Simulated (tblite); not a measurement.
# GFN2-xTB run of doublet [C5N6Tc]2−

What is the electrostatic solvation energy at fixed shape (ddCOSMO, ε = 8.93) of doublet [C5N6Tc]2− at GFN2-xTB? 

Program for the calculation: tblite 0.8.0.

6 further runs of the same task are left out: 3 that didn't finish, 3 set aside as unsound or not needed.

**1. The system as given**

[C5N6Tc]2−: 12 atoms, total charge -2, spin state doublet. As SMILES of the parent species, `N#[C][Tc-3](#[N])([C]#N)([C]#N)([C]#N)[C]#N`. The shape comes from GFN2-xTB, which is rough for such elements, and wasn't checked as a minimum. That shape belongs to the parent species and isn't relaxed for this state.

Bond lengths: Tc1–N2 1.805 Å, Tc1–C3 2.100 Å, C3–N4 1.165 Å, Tc1–C5 2.068 Å, C5–N6 1.165 Å, Tc1–C7 2.069 Å, C7–N8 1.165 Å, Tc1–C9 2.069 Å, C9–N10 1.165 Å, Tc1–C11 2.069 Å, C11–N12 1.165 Å. Some angles: N2–Tc1–C3 179.3°, N2–Tc1–C5 97.4°, N2–Tc1–C7 96.4°, N2–Tc1–C9 96.5°, N2–Tc1–C11 96.5°, C3–Tc1–C5 83.3°, C3–Tc1–C7 82.9°, C3–Tc1–C9 83.5°, C3–Tc1–C11 83.6°, C5–Tc1–C7 166.2°.

**2. Energy and forces at GFN2-xTB**

The input, job.py:

```python
import json
import numpy as np
from ase import Atoms
from tblite.ase import TBLite
from ase.units import Debye

system = Atoms(
    symbols=["Tc", "N", "C", "N", "C", "N", "C", "N", "C", "N", "C", "N"],
    positions=[
        [-0.019020, -0.002380, 0.534090],
        [-0.030480, -0.008800, 2.339020],
        [-0.031210, 0.007330, -1.565890],
        [-0.036140, 0.014470, -2.731210],
        [2.033550, 0.016890, 0.282130],
        [3.172400, 0.033270, 0.037620],
        [-2.073310, -0.020320, 0.289070],
        [-3.214420, -0.036120, 0.053340],
        [0.013100, 2.053770, 0.308730],
        [0.073700, 3.196820, 0.090600],
        [0.028980, -2.056530, 0.294100],
        [0.082840, -3.198400, 0.068380],
    ],
)
start = system.get_positions()

system.calc = TBLite(method="GFN2-xTB", charge=-2, multiplicity=2, verbosity=0)
print(f"Potential energy: {system.get_potential_energy():.6f} eV")
print(f"Dipole: {np.linalg.norm(system.get_dipole_moment()) / Debye:.4f} D")
print("Charges:", np.round(system.get_charges(), 4))
print("Forces (eV/angstrom):")
for a, F in zip(system, system.get_forces()):
    print(f"{a.symbol:<2} {F[0]:11.6f} {F[1]:11.6f} {F[2]:11.6f}")
json.dump(dict(energy=system.get_potential_energy(), forces=system.get_forces().tolist(), dipole=system.get_dipole_moment().tolist(), charges=system.get_charges().tolist(),
               symbols=system.get_chemical_symbols(), start=start.tolist(), final=system.positions.tolist()), open("results.json", "w"))
```

On the command line:

```console
python job.py
```

Output:

```text
Potential energy: -846.632483 eV
Dipole: 0.3903 D
Charges: [-0.1122 -0.3475  0.0455 -0.3661  0.0663 -0.3703  0.0662 -0.3717  0.0661
 -0.3711  0.0661 -0.3712]
Forces (eV/angstrom):
Tc   -0.022277   -0.015656    4.602803
N     0.011871    0.011734   -3.228508
C    -0.007677    0.009736   -1.625239
N     0.003120   -0.009040    1.256017
C     1.217399    0.016729   -0.609611
N    -0.946781   -0.019114    0.363155
C    -1.192689   -0.015359   -0.597011
N     0.953279    0.018296    0.352058
C     0.074679    1.227570   -0.591194
N    -0.087665   -0.968713    0.336194
C     0.064057   -1.218886   -0.600031
N    -0.067316    0.962704    0.341368
```

Wall time 0.19 s (1 thread of Arm Neoverse V1, shared host).

**3. The energy at GFN2-xTB (ddCOSMO ε = 8.93)**

The input, calc.py:

```python
# GFN2-xTB single point
import json
import numpy as np
from tblite.interface import Calculator

symbols = ["Tc", "N", "C", "N", "C", "N", "C", "N", "C", "N", "C", "N"]
numbers = np.array([43, 7, 6, 7, 6, 7, 6, 7, 6, 7, 6, 7])
positions = np.array([
    [-0.019020, -0.002380, 0.534090],
    [-0.030480, -0.008800, 2.339020],
    [-0.031210, 0.007330, -1.565890],
    [-0.036140, 0.014470, -2.731210],
    [2.033550, 0.016890, 0.282130],
    [3.172400, 0.033270, 0.037620],
    [-2.073310, -0.020320, 0.289070],
    [-3.214420, -0.036120, 0.053340],
    [0.013100, 2.053770, 0.308730],
    [0.073700, 3.196820, 0.090600],
    [0.028980, -2.056530, 0.294100],
    [0.082840, -3.198400, 0.068380],
]) / 0.529177210903

tb = Calculator("GFN2-xTB", numbers, positions, charge=-2, uhf=1)
tb.add("ddX-solvation", 8.93, "cosmo")
wfn = tb.singlepoint()

print(f"Energy: {wfn.get('energy'):.8f} Eh")
eps = np.atleast_2d(wfn.get("orbital-energies")) * 27.211386
occ = np.atleast_2d(wfn.get("orbital-occupations"))
filled = occ.sum(axis=0) if eps.shape[0] == 1 else occ[0]
homo = np.nonzero(filled > 0.5)[0].max()
print("  MO   occupation   energy/eV")
for i in range(max(0, homo - 4), min(eps.shape[1], homo + 5)):
    print(f"{i + 1:4d} {filled[i]:10.4f} {eps[0, i]:12.4f}")
mu = wfn.get("dipole") * 2.541746
print(f"dipole: {np.linalg.norm(mu):.4f} D, components " + " ".join(f"{c:.4f}" for c in mu))
q = wfn.get("charges")
print("Charges:", " ".join(f"{s}{i + 1}={c:+.4f}" for i, (s, c) in enumerate(zip(symbols, q))))
out = {k: np.asarray(wfn.get(k)).tolist() for k in ("energy", "gradient", "charges", "dipole", "orbital-energies", "orbital-occupations")}
out.update(symbols=symbols, positions=(positions * 0.529177210903).tolist())
json.dump(out, open("results.json", "w"))
```

On the command line:

```console
python calc.py
```

Output:

```text
------------------------------------------------------------
  cycle        total energy    energy error   density error
------------------------------------------------------------
      1     -28.44698170246  -2.8945882E+01   5.3129742E-01
      2     -25.12355074835   3.3234310E+00   7.1363003E-01
      3     -31.14668240322  -6.0231317E+00   2.4065537E-01
      4     -31.05584643443   9.0835969E-02   1.9217627E-01
      5     -30.44850698883   6.0733945E-01   2.8281550E-01
      6     -30.87175954959  -4.2325256E-01   1.8571347E-01
      7     -31.30158607398  -4.2982652E-01   9.7694340E-02
      8     -31.30111701533   4.6905864E-04   8.6555757E-02
      9     -31.33259504367  -3.1478028E-02   3.4124650E-02
     10     -31.21813555654   1.1445949E-01   1.4503628E-01
     11     -31.23882727326  -2.0691717E-02   1.2305777E-01
     12     -31.31461205697  -7.5784784E-02   8.2711613E-02
     13     -31.29616339349   1.8448663E-02   8.4391764E-02
     14     -31.30783060477  -1.1667211E-02   7.6945863E-02
     15     -31.33485118765  -2.7020583E-02   4.4364782E-02
     16     -31.34052553748  -5.6743498E-03   3.9060265E-02
     17     -31.34443583680  -3.9102993E-03   2.3552708E-02
     18     -31.34580376336  -1.3679266E-03   2.1312754E-02
     19     -31.34793937131  -2.1356080E-03   3.1825273E-03
     20     -31.34800078546  -6.1414149E-05   5.4906939E-04
     21     -31.34799699385   3.7916113E-06   8.0952009E-04
     22     -31.34800121938  -4.2255294E-06   1.6363890E-04
     23     -31.34800138642  -1.6704645E-07   9.7540966E-06
------------------------------------------------------------

 total:                                   0.388 sec
Energy: -31.34800139 Eh
  MO   occupation   energy/eV
  26     2.0000     -10.1863
  27     2.0000      -9.9090
  28     2.0000      -9.8991
  29     1.6320      -9.1685
  30     1.3680      -9.1405
  31     0.0000      -7.6293
  32     0.0000      -7.6207
  33     0.0000      -5.0081
  34     0.0000      -4.8649
dipole: 0.1749 D, components -0.0892 -0.0033 0.1505
Charges: Tc1=-0.1506 N2=-0.3602 C3=+0.0287 N4=-0.3529 C5=+0.0516 N6=-0.3441 C7=+0.0530 N8=-0.3429 C9=+0.0521 N10=-0.3435 C11=+0.0522 N12=-0.3434
```

Run time: 0.54 s. Hardware: 1 thread of Arm Neoverse V1, shared host.

**4. Outcome**

Level: GFN2-xTB.

| quantity | value |
| --- | --- |
| gas phase: total energy | -31.11317 Eh |
| gas phase: largest force on an atom | 4.603 eV/Å |
| ddCOSMO, ε = 8.93: total energy | -31.34800 Eh |
| ddCOSMO, ε = 8.93: HOMO energy (as the program lists it) | -9.14 eV |
| ddCOSMO, ε = 8.93: LUMO energy (as the program lists it) | -7.63 eV |
| ddCOSMO, ε = 8.93: largest force on an atom | 4.613 eV/Å |
| energy change from gas to solvent at fixed shape | -6.390 eV |

In words: The solvent model (ddCOSMO, ε = 8.93) lowers the energy by 6.39 eV (−147 kcal/mol) at the same shape. It holds the electrostatic part alone, without cavity or dispersion terms. Mulliken charges (gas phase) run from -0.37 on N8 to +0.07 on C5. Mulliken charges (ddCOSMO, ε = 8.93) run from -0.36 on N2 to +0.05 on C7.
